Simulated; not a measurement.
# Al2Pd: from a guess to a relaxed structure, part 3 of 4

The task: take a trial cell of Al2Pd to zero force and stress.

DFT PBE, scalar-relativistic, plane waves, PAW.

## (4) Another rough relaxation

The end of the coarse run is made exact in the group found at a tolerance of 0.06 Å and reduced to its primitive cell.

input.yaml

```yaml
crystal:
  lattice:
    - [8.0992744039, 0.0, 0.0]
    - [-4.049637202, 7.014177386, 0.0]
    - [0.0, 0.0, 2.7672419485]
  atoms:
    - { symbol: Al, position: [0.5, 0.0, 0.0] }
    - { symbol: Al, position: [0.0, 0.5, 0.0] }
    - { symbol: Al, position: [0.5, 0.5, 0.0] }
    - { symbol: Al, position: [0.0, 0.0, 0.0] }
    - { symbol: Pd, position: [0.3333333333, 0.6666666667, 0.0] }
    - { symbol: Pd, position: [0.6666666667, 0.3333333333, 0.0] }
basis:
  ecutwfc: 420
kpoints:
  mp_grid: { grid: [3, 3, 6] }
hamiltonian:
  xc: pbe
scf:
  occupations: { method: gaussian, width: 0.1 }
  lower_state_search: "off"
output:
  forces: true
  stress: true
  eigenvalues: true
relax:
  adjacent_minimum: "off"
  f_tol: 0.04
  max_steps: 70
  cell: { stress_tol: 0.4 }
```

The run is started by

```bash
> dft run input.yaml --threads 1 --pin off --max-ram 2560MiB --backend cpu --events-out ev --progress --plain --runs-dir out
```

The log of the run:

```text
Warning: RAYON_NUM_THREADS=1 ignored (pool sized by the plan → 1); use --threads N
Engine: dft, x86_64-unknown-linux-gnu
Pseudopotentials: kind: paw
Pseudopotential: Al, paw, valence charge 3, recommended cutoff 420 eV (normal), Al.paw
Pseudopotential: Pd, paw, valence charge 18, recommended cutoff 420 eV (normal), Pd.paw
Functional definition: PBE
  parameter kappa = 0.804
  parameter beta = 0.06672455060314922
  exchange = pbe_x(kappa = kappa, mu = beta*pi^2/3)
  correlation = pbe_c(beta = beta)
Crystal: 6 atoms, lattice volume = 157.206 Å³
Basis set: ecut = 420 eV, 3099 PW (Γ), exchange–correlation on 120×120×40 points (8 copies of the dense FFT grid, shifted against one another)
Bands: 30, of which v1, the nominal top of the filled ones, is band 24 counted from 1 (23 counted from 0)
Symmetry: 24 space group operations
Space group: P6/mmm (ITA 191), of the structure as read, at distance tolerance 5.4e-5 Å
k-points: 12 of 54
Non-local potential: Al, projectors of the file, l = 0: 2, l = 1: 2, l = 2: 1
Non-local potential: Pd, projectors of the file, l = 0: 2, l = 1: 2, l = 2: 2, l = 3: 1
PAW form: soft (Blöchl's): semilocal exchange-correlation on the pseudo side does not see the compensation charge
PAW one-centre angular grid: Al, 110 points (default); XC on 64 Gauss nodes
PAW one-centre angular grid: Pd, 590 points (default); XC on 64 Gauss nodes
Initial density: superposition of atomic densities (neutral atoms: chi_scale 0, normalization atom), corrected by the library's trained network
Initial wavefunctions: pseudopotential atomic-orbital guess
Functional: x = pbe(κ = 0.804, μ = 0.2195149727645171), c = pbe(β = 0.06672455060314922)
SCF iter   1: F=—  HF=-16093.506552 eV  |F-HF|=—  |Δ(HF+E_count)|=         —  Δρ=4.53e-3  dr2=9.82e-2  ethr=1.77e-3  ⟨swp⟩=6.2  Hψ=1620  notcnv=0
preconditioner: auto → Kerker (q_TF=auto, 2.239 Å⁻¹)  [metal: Δε(μ)=0.043 eV  Ē_g=5.358 eV  σ=0.100 eV  W_gap=0.24  n_scr=18 (ndim 8)  ℏωp=16.8 eV  f_vac=0.000  D(μ)=3.88/eV (n_scr^D=18)]
SCF iter   2: F=—  HF=-16093.499007 eV  |F-HF|=—  |Δ(HF+E_count)|=   7.54e-3  Δρ=1.96e-3  dr2=3.02e-2  ethr=2.05e-4  ⟨swp⟩=1.0  Hψ=456  notcnv=0
SCF iter   3: F=—  HF=-16093.495834 eV  |F-HF|=—  |Δ(HF+E_count)|=   3.17e-3  Δρ=7.33e-4  dr2=4.29e-3  ethr=6.30e-5  ⟨swp⟩=1.1  Hψ=352  notcnv=0
SCF iter   4: F=—  HF=-16093.495426 eV  |F-HF|=—  |Δ(HF+E_count)|=   4.09e-4  Δρ=2.29e-4  dr2=1.56e-4  ethr=8.95e-6  ⟨swp⟩=2.0  Hψ=462  notcnv=0
SCF iter   5: F=—  HF=-16093.495443 eV  |F-HF|=—  |Δ(HF+E_count)|=   1.68e-5  Δρ=6.71e-5  dr2=1.33e-5  ethr=3.24e-7  ⟨swp⟩=2.2  Hψ=524  notcnv=0
SCF iter   6: F=—  HF=-16093.495544 eV  |F-HF|=—  |Δ(HF+E_count)|=   1.02e-4  Δρ=1.33e-5  dr2=5.10e-7  ethr=2.76e-8  ⟨swp⟩=2.0  Hψ=523  notcnv=0
SCF iter   7: F=-16093.495545 eV  HF=-16093.495545 eV  |F-HF|=8.81e-9  |Δ(HF+E_count)|=   1.59e-7  Δρ=3.63e-6  dr2=4.81e-8  ethr=2.08e-10  ⟨swp⟩=7.5  Hψ=1557  notcnv=0
SCF 1 converged in 7 iterations: F = -16093.495545 eV  dr2 = 4.81e-8
relax step   1: F+E_penalty+E_count = -16093.49554461 eV  Δ(F+E_penalty+E_count) = +0.000e0 eV  max|allowed force component| = 1.253e-17 eV/Å  Δτ_max = 0.0000 Å  P = -0.083 GPa  Ω = 157.206 Å³  (7 SCF iters, dr2 threshold 1.00e-7 eV, accepted)
Crystal: 6 atoms, lattice volume = 155.952 Å³
Basis set: ecut = 420 eV, 3075 PW (Γ), exchange–correlation on 120×120×40 points (8 copies of the dense FFT grid, shifted against one another)
Initial density: handed on by an earlier stage of this run
Initial wavefunctions: those handed on with the density
iter 1 solved again at ethr=4.34e-5 eV; its pass at ethr=3.10e-3 eV (dr2=2.08e-2 eV) is discarded
SCF iter   1: F=—  HF=-16093.519404 eV  |F-HF|=—  |Δ(HF+E_count)|=         —  Δρ=1.93e-3  dr2=1.95e-2  ethr=4.34e-5  ⟨swp⟩=1.4  Hψ=1885  notcnv=0
preconditioner: auto → Kerker (q_TF=auto, 2.242 Å⁻¹)  [metal: Δε(μ)=0.054 eV  Ē_g=5.286 eV  σ=0.100 eV  W_gap=0.29  n_scr=18 (ndim 8)  ℏωp=16.8 eV  f_vac=0.000  D(μ)=2.98/eV (n_scr^D=18)]
SCF iter   2: F=—  HF=-16093.516987 eV  |F-HF|=—  |Δ(HF+E_count)|=   2.42e-3  Δρ=1.11e-3  dr2=4.85e-3  ethr=4.06e-5  ⟨swp⟩=1.1  Hψ=361  notcnv=0
SCF iter   3: F=—  HF=-16093.516218 eV  |F-HF|=—  |Δ(HF+E_count)|=   7.69e-4  Δρ=6.46e-4  dr2=1.56e-3  ethr=1.01e-5  ⟨swp⟩=2.6  Hψ=579  notcnv=0
SCF iter   4: F=—  HF=-16093.515954 eV  |F-HF|=—  |Δ(HF+E_count)|=   2.64e-4  Δρ=1.25e-4  dr2=3.94e-5  ethr=3.26e-6  ⟨swp⟩=2.3  Hψ=512  notcnv=0
SCF iter   5: F=—  HF=-16093.516030 eV  |F-HF|=—  |Δ(HF+E_count)|=   7.60e-5  Δρ=3.19e-5  dr2=2.21e-6  ethr=8.20e-8  ⟨swp⟩=2.0  Hψ=522  notcnv=0
SCF iter   6: F=-16093.516031 eV  HF=-16093.516031 eV  |F-HF|=5.64e-8  |Δ(HF+E_count)|=   1.13e-6  Δρ=7.57e-6  dr2=1.22e-7  ethr=1.25e-9  ⟨swp⟩=6.3  Hψ=1531  notcnv=0
SCF 2 converged in 6 iterations: F = -16093.516031 eV  dr2 = 1.22e-7
relax step   2: F+E_penalty+E_count = -16093.51603144 eV  Δ(F+E_penalty+E_count) = -2.049e-2 eV  max|allowed force component| = 7.903e-18 eV/Å  Δτ_max = 0.0000 Å  P = +0.127 GPa  Ω = 155.952 Å³  energy of the carried Pulay correction = +2.625e-4 eV  (6 SCF iters, dr2 threshold 6.00e-7 eV, accepted)
Crystal: 6 atoms, lattice volume = 156.328 Å³
Basis set: ecut = 420 eV, 3135 PW (Γ), exchange–correlation on 120×120×40 points (8 copies of the dense FFT grid, shifted against one another)
iter 1 solved again at ethr=7.06e-6 eV; its pass at ethr=3.10e-3 eV (dr2=3.39e-3 eV) is discarded
SCF iter   1: F=—  HF=-16093.520526 eV  |F-HF|=—  |Δ(HF+E_count)|=         —  Δρ=1.23e-3  dr2=3.57e-3  ethr=7.06e-6  ⟨swp⟩=2.0  Hψ=1984  notcnv=0
preconditioner: auto → Kerker (q_TF=auto, 2.241 Å⁻¹)  [metal: Δε(μ)=0.068 eV  Ē_g=5.292 eV  σ=0.100 eV  W_gap=0.36  n_scr=18 (ndim 8)  ℏωp=16.8 eV  f_vac=0.000  D(μ)=2.91/eV (n_scr^D=18)]
SCF iter   2: F=—  HF=-16093.519926 eV  |F-HF|=—  |Δ(HF+E_count)|=   5.99e-4  Δρ=7.22e-4  dr2=1.37e-3  ethr=7.06e-6  ⟨swp⟩=1.5  Hψ=406  notcnv=0
SCF iter   3: F=—  HF=-16093.519684 eV  |F-HF|=—  |Δ(HF+E_count)|=   2.42e-4  Δρ=4.89e-4  dr2=5.41e-4  ethr=2.85e-6  ⟨swp⟩=2.6  Hψ=532  notcnv=0
SCF iter   4: F=—  HF=-16093.519625 eV  |F-HF|=—  |Δ(HF+E_count)|=   5.96e-5  Δρ=7.95e-5  dr2=2.12e-5  ethr=1.13e-6  ⟨swp⟩=2.4  Hψ=535  notcnv=0
SCF iter   5: F=—  HF=-16093.519626 eV  |F-HF|=—  |Δ(HF+E_count)|=   1.47e-6  Δρ=2.82e-5  dr2=2.79e-6  ethr=4.42e-8  ⟨swp⟩=2.2  Hψ=520  notcnv=0
SCF iter   6: F=-16093.519627 eV  HF=-16093.519627 eV  |F-HF|=2.34e-8  |Δ(HF+E_count)|=   4.45e-7  Δρ=8.10e-6  dr2=1.12e-7  ethr=1.25e-9  ⟨swp⟩=5.8  Hψ=1485  notcnv=0
SCF 3 converged in 6 iterations: F = -16093.519627 eV  dr2 = 1.12e-7
relax step   3: F+E_penalty+E_count = -16093.51962659 eV  Δ(F+E_penalty+E_count) = -3.595e-3 eV  max|allowed force component| = 2.554e-18 eV/Å  Δτ_max = 0.0000 Å  P = +0.046 GPa  Ω = 156.328 Å³  energy of the carried Pulay correction = +1.612e-4 eV  (6 SCF iters, dr2 threshold 6.00e-7 eV, accepted)
Crystal: 6 atoms, lattice volume = 156.579 Å³
Basis set: ecut = 420 eV, 3087 PW (Γ), exchange–correlation on 120×120×40 points (8 copies of the dense FFT grid, shifted against one another)
iter 1 solved again at ethr=1.06e-6 eV; its pass at ethr=3.10e-3 eV (dr2=5.07e-4 eV) is discarded
SCF iter   1: F=—  HF=-16093.520487 eV  |F-HF|=—  |Δ(HF+E_count)|=         —  Δρ=4.10e-4  dr2=5.10e-4  ethr=1.06e-6  ⟨swp⟩=2.1  Hψ=1756  notcnv=0
preconditioner: auto → Kerker (q_TF=auto, 2.240 Å⁻¹)  [metal: Δε(μ)=0.062 eV  Ē_g=5.288 eV  σ=0.100 eV  W_gap=0.32  n_scr=18 (ndim 8)  ℏωp=16.8 eV  f_vac=0.000  D(μ)=2.99/eV (n_scr^D=18)]
SCF iter   2: F=—  HF=-16093.520401 eV  |F-HF|=—  |Δ(HF+E_count)|=   8.54e-5  Δρ=2.55e-4  dr2=1.84e-4  ethr=1.06e-6  ⟨swp⟩=1.0  Hψ=360  notcnv=0
SCF iter   3: F=—  HF=-16093.520418 eV  |F-HF|=—  |Δ(HF+E_count)|=   1.62e-5  Δρ=1.31e-4  dr2=3.36e-5  ethr=3.84e-7  ⟨swp⟩=2.6  Hψ=547  notcnv=0
SCF iter   4: F=—  HF=-16093.520411 eV  |F-HF|=—  |Δ(HF+E_count)|=   6.25e-6  Δρ=3.01e-5  dr2=3.72e-6  ethr=6.99e-8  ⟨swp⟩=2.1  Hψ=506  notcnv=0
SCF iter   5: F=—  HF=-16093.520411 eV  |F-HF|=—  |Δ(HF+E_count)|=   3.15e-7  Δρ=1.07e-5  dr2=5.11e-7  ethr=7.76e-9  ⟨swp⟩=2.2  Hψ=465  notcnv=0
SCF iter   6: F=-16093.520411 eV  HF=-16093.520411 eV  |F-HF|=4.93e-9  |Δ(HF+E_count)|=   3.62e-8  Δρ=2.58e-6  dr2=1.75e-8  ethr=9.16e-10  ⟨swp⟩=4.3  Hψ=1109  notcnv=0
SCF 4 converged in 6 iterations: F = -16093.520411 eV  dr2 = 1.75e-8
relax step   4: F+E_penalty+E_count = -16093.52041102 eV  Δ(F+E_penalty+E_count) = -7.844e-4 eV  max|allowed force component| = 4.819e-18 eV/Å  Δτ_max = 0.0000 Å  P = -0.059 GPa  Ω = 156.579 Å³  energy of the carried Pulay correction = +1.103e-4 eV  (6 SCF iters, dr2 threshold 4.40e-7 eV, accepted)
Initial wavefunctions: pseudopotential atomic-orbital guess (no wavefunctions were taken with the density)
iter 1 solved again at ethr=8.08e-8 eV; its pass at ethr=3.10e-3 eV (dr2=3.88e-5 eV) is discarded
SCF iter   1: F=—  HF=-16093.520155 eV  |F-HF|=—  |Δ(HF+E_count)|=         —  Δρ=6.61e-5  dr2=3.03e-7  ethr=8.08e-8  ⟨swp⟩=3.2  Hψ=2569  notcnv=0
preconditioner: auto → Kerker (q_TF=auto, 2.240 Å⁻¹)  [metal: Δε(μ)=0.059 eV  Ē_g=5.286 eV  σ=0.100 eV  W_gap=0.30  n_scr=18 (ndim 8)  ℏωp=16.8 eV  f_vac=0.000  D(μ)=2.97/eV (n_scr^D=18)]
SCF iter   2: F=—  HF=-16093.520297 eV  |F-HF|=—  |Δ(HF+E_count)|=   1.41e-4  Δρ=3.33e-5  dr2=8.31e-8  ethr=6.32e-10  ⟨swp⟩=2.0  Hψ=555  notcnv=0
SCF iter   3: F=—  HF=-16093.520327 eV  |F-HF|=—  |Δ(HF+E_count)|=   3.01e-5  Δρ=3.29e-6  dr2=8.40e-9  ethr=1.73e-10  ⟨swp⟩=2.1  Hψ=548  notcnv=0
SCF iter   4: F=—  HF=-16093.520327 eV  |F-HF|=—  |Δ(HF+E_count)|=   1.63e-7  Δρ=1.15e-6  dr2=3.97e-9  ethr=8.00e-12  ⟨swp⟩=5.5  Hψ=1409  notcnv=0
SCF iter   5: F=-16093.520327 eV  HF=-16093.520327 eV  |F-HF|=8.89e-10  |Δ(HF+E_count)|=  6.55e-11  Δρ=5.06e-7  dr2=1.03e-9  ethr=8.00e-12  ⟨swp⟩=3.8  Hψ=1019  notcnv=0
SCF 5 converged in 5 iterations: F = -16093.520327 eV  dr2 = 1.03e-9
relax step   5: F+E_penalty+E_count = -16093.52032690 eV  Δ(F+E_penalty+E_count) = +8.413e-5 eV  max|allowed force component| = 5.108e-18 eV/Å  Δτ_max = 0.0000 Å  P = -0.060 GPa  Ω = 156.579 Å³  stress off target by 1.07e-1 GPa  SCF on the basis re-selected at this cell (its energy is not comparable with the rows above)  (5 SCF iters)
basis re-selected at this cell: Δ(F+E_penalty+E_count) = +8.413e-5 eV, ΔP = -0.000 GPa vs the last step (what re-selecting the basis moved, of the pressure what is left beyond the Pulay correction that the steps carried, after the strain that the cell walked since its last selection, with what the two solves' SCF thresholds leave and, on support functions, any second-order correction that the steps lacked; it is no measure of the basis error at this ecutwfc). This SCF's stress stands 1.07e-1 GPa from its target on what of the cell is left free (relax.cell.stress_tol is 4.00e-1 GPa) and its largest allowed force component is 5.11e-18 eV/Å (relax.f_tol is 4.00e-2 eV/Å): within both
SCF converged after 5 iterations
Free energy (F): -16093.520327 eV
Harris-Foulkes:  -16093.520327 eV  (|F-HF|=8.89e-10)
Internal energy: -16093.505470 eV  (E = F + TS)
E sigma→0 (E₀):  -16093.512898 eV
Entropy (-TS):   -0.014857 eV (-2.476 meV/atom)
Fermi energy:    5.830399 eV
--- Per-component energies (eV) ---
  E_band       = -781.682509
  E_kinetic    = 1109.981552
  E_local      = -8769.057234  (includes V_loc(G=0)·N_el)
  E_nonlocal   = 476.591234
  E_hartree    = 3803.292529
  E_xc         = -489.761218
  E_vxc        = -530.025641  (∫ρ·V_xc dr)
  E_paw        = -9370.514567  (= ΣΔE_a)
  E_vpaw       = -675.760372  (= ΣTr[D̂ρ^β])
  E_aug_tail   = 0.000400  (compensation charges beyond the density's cutoff)
  E_ewald      = -2854.038164
  E_smearing   = -0.014857  (= −TS)
  E_closure    = -0.000000  (closes the sum)
  Σ components = -16093.520327   (vs F -16093.520327, Δ=0.00e0)
--- Forces (eV/Å), atoms counted from 1 ---
  atom   1  Al     0.00000000    -0.00000000     0.00000000
  atom   2  Al     0.00000000     0.00000000     0.00000000
  atom   3  Al     0.00000000    -0.00000000     0.00000000
  atom   4  Al     0.00000000     0.00000000     0.00000000
  atom   5  Pd     0.00000000     0.00000000     0.00000000
  atom   6  Pd    -0.00000000    -0.00000000    -0.00000000
  max |Σ_I F_I| component: 1.16e-18 eV/Å
--- Stress (GPa, compression-positive) ---
       -0.035640      -0.000000       0.000000
       -0.000000      -0.035640      -0.000000
        0.000000      -0.000000      -0.107469
  P = ⅓ Tr σ = -0.0596 GPa (-0.596 kbar)
--- Band table (eV; the first three rows and the last of 12) ---
  k-point 0: bands = ["-79.0699", "-79.0697", "-44.8940", "-44.8940", "-44.8927", "-44.8927", "-44.5337", "-44.5336", "-2.1019", "-0.6661", "-0.6661", "0.0977", "1.0583", "1.2385", "1.5273", "1.5357", "1.5357", "2.6983", "2.6983", "3.5775", "3.5775", "3.8176", "3.8176", "3.8265", "3.8265", "6.8062", "6.8062", "7.2810", "8.8477", "9.6233"]
  k-point 1: bands = ["-79.0645", "-79.0643", "-44.8881", "-44.8881", "-44.8868", "-44.8868", "-44.5961", "-44.5961", "-1.5537", "-0.2709", "-0.2709", "0.6521", "1.7041", "1.7041", "1.7838", "1.8736", "1.9527", "2.5958", "2.5958", "2.9147", "2.9147", "3.7368", "3.7368", "4.4364", "4.4364", "7.5055", "7.5055", "7.7880", "9.1145", "10.0689"]
  k-point 2: bands = ["-79.0536", "-79.0535", "-44.8763", "-44.8763", "-44.8750", "-44.8750", "-44.7198", "-44.7198", "-0.0522", "0.6716", "0.6716", "2.0003", "2.0003", "2.1230", "2.1230", "2.1271", "2.1271", "2.2439", "2.3830", "3.1952", "4.2348", "4.2348", "4.3783", "5.8853", "5.8853", "7.6545", "8.6913", "8.6913", "8.7235", "9.0922"]
  k-point 11: bands = ["-79.0481", "-79.0481", "-44.8704", "-44.8697", "-44.8697", "-44.8691", "-44.7811", "-44.7811", "1.2189", "1.4280", "1.4280", "1.6600", "1.6600", "1.7571", "1.8095", "2.2968", "2.3882", "2.3882", "4.2807", "4.2807", "4.4766", "4.5138", "6.0348", "6.0779", "6.0779", "6.0875", "8.6424", "8.6424", "9.6565", "9.6565"]
--- Relaxed structure (4 steps of the walk, 4 accepted, 1 SCFs on fresh bases) ---
  F+E_penalty+E_count = -16093.52032690 eV   max|allowed force component| = 5.108e-18 eV/Å   (the final SCF, on the basis selected at the relaxed cell)
  cell:  # Å, volume = 156.5792 Å³
    - [8.165268056467042, 2.9102942911920934e-11, 0.0]
    - [-4.082634028258725, 7.071329565595498, 0.0]
    - [0.0, 0.0, 2.7118311428989648]
  atoms:
    - { symbol: Al, position: [0.49999999999999994, 0.0, 0.0] }
    - { symbol: Al, position: [-5.551115123125783e-17, 0.4999999999999999, 0.0] }
    - { symbol: Al, position: [0.5, 0.49999999999999994, 0.0] }
    - { symbol: Al, position: [2.0400560530117296e-35, 1.4968245771101215e-35, 0.0] }
    - { symbol: Pd, position: [0.33333333333333337, 0.6666666666666667, 0.0] }
    - { symbol: Pd, position: [0.6666666666666667, 0.3333333333333333, 0.0] }
```

It took 7.9 s on 1 thread of AMD EPYC 9R45 (Zen 5), shared host; peak memory 0.44 GiB.

The steps of the relaxation:

```csv
step,energy from step 1 (eV/cell),largest force component (eV/Å),pressure (GPa),volume (Å³)
1,0.0000,0.0000,-0.08,157.21
2,-0.0205,0.0000,0.13,155.95
3,-0.0241,0.0000,0.05,156.33
4,-0.0249,0.0000,-0.06,156.58
5,-0.0248,0.0000,-0.06,156.58
```

Step 1 is the start. Step 5 repeats the geometry before it on a plane-wave basis chosen anew for that cell, so its energy need not be comparable with the rows above.

|  | before | after | change |
| --- | --- | --- | --- |
| a (Å) | 8.099 | 8.165 | +0.8 % |
| b (Å) | 8.099 | 8.165 | +0.8 % |
| c (Å) | 2.767 | 2.712 | -2.0 % |
| volume (Å³/atom) | 26.20 | 26.10 | -0.4 % |
| shortest distance (Å) | 2.338 | 2.357 | +0.8 % |
| space group (0.01 Å) | P6/mmm | P6/mmm | same |

Forces and stress were held to the start's 24 operations: a distortion of lower symmetry was not tested.

(Part 3 of 4 ends here.)
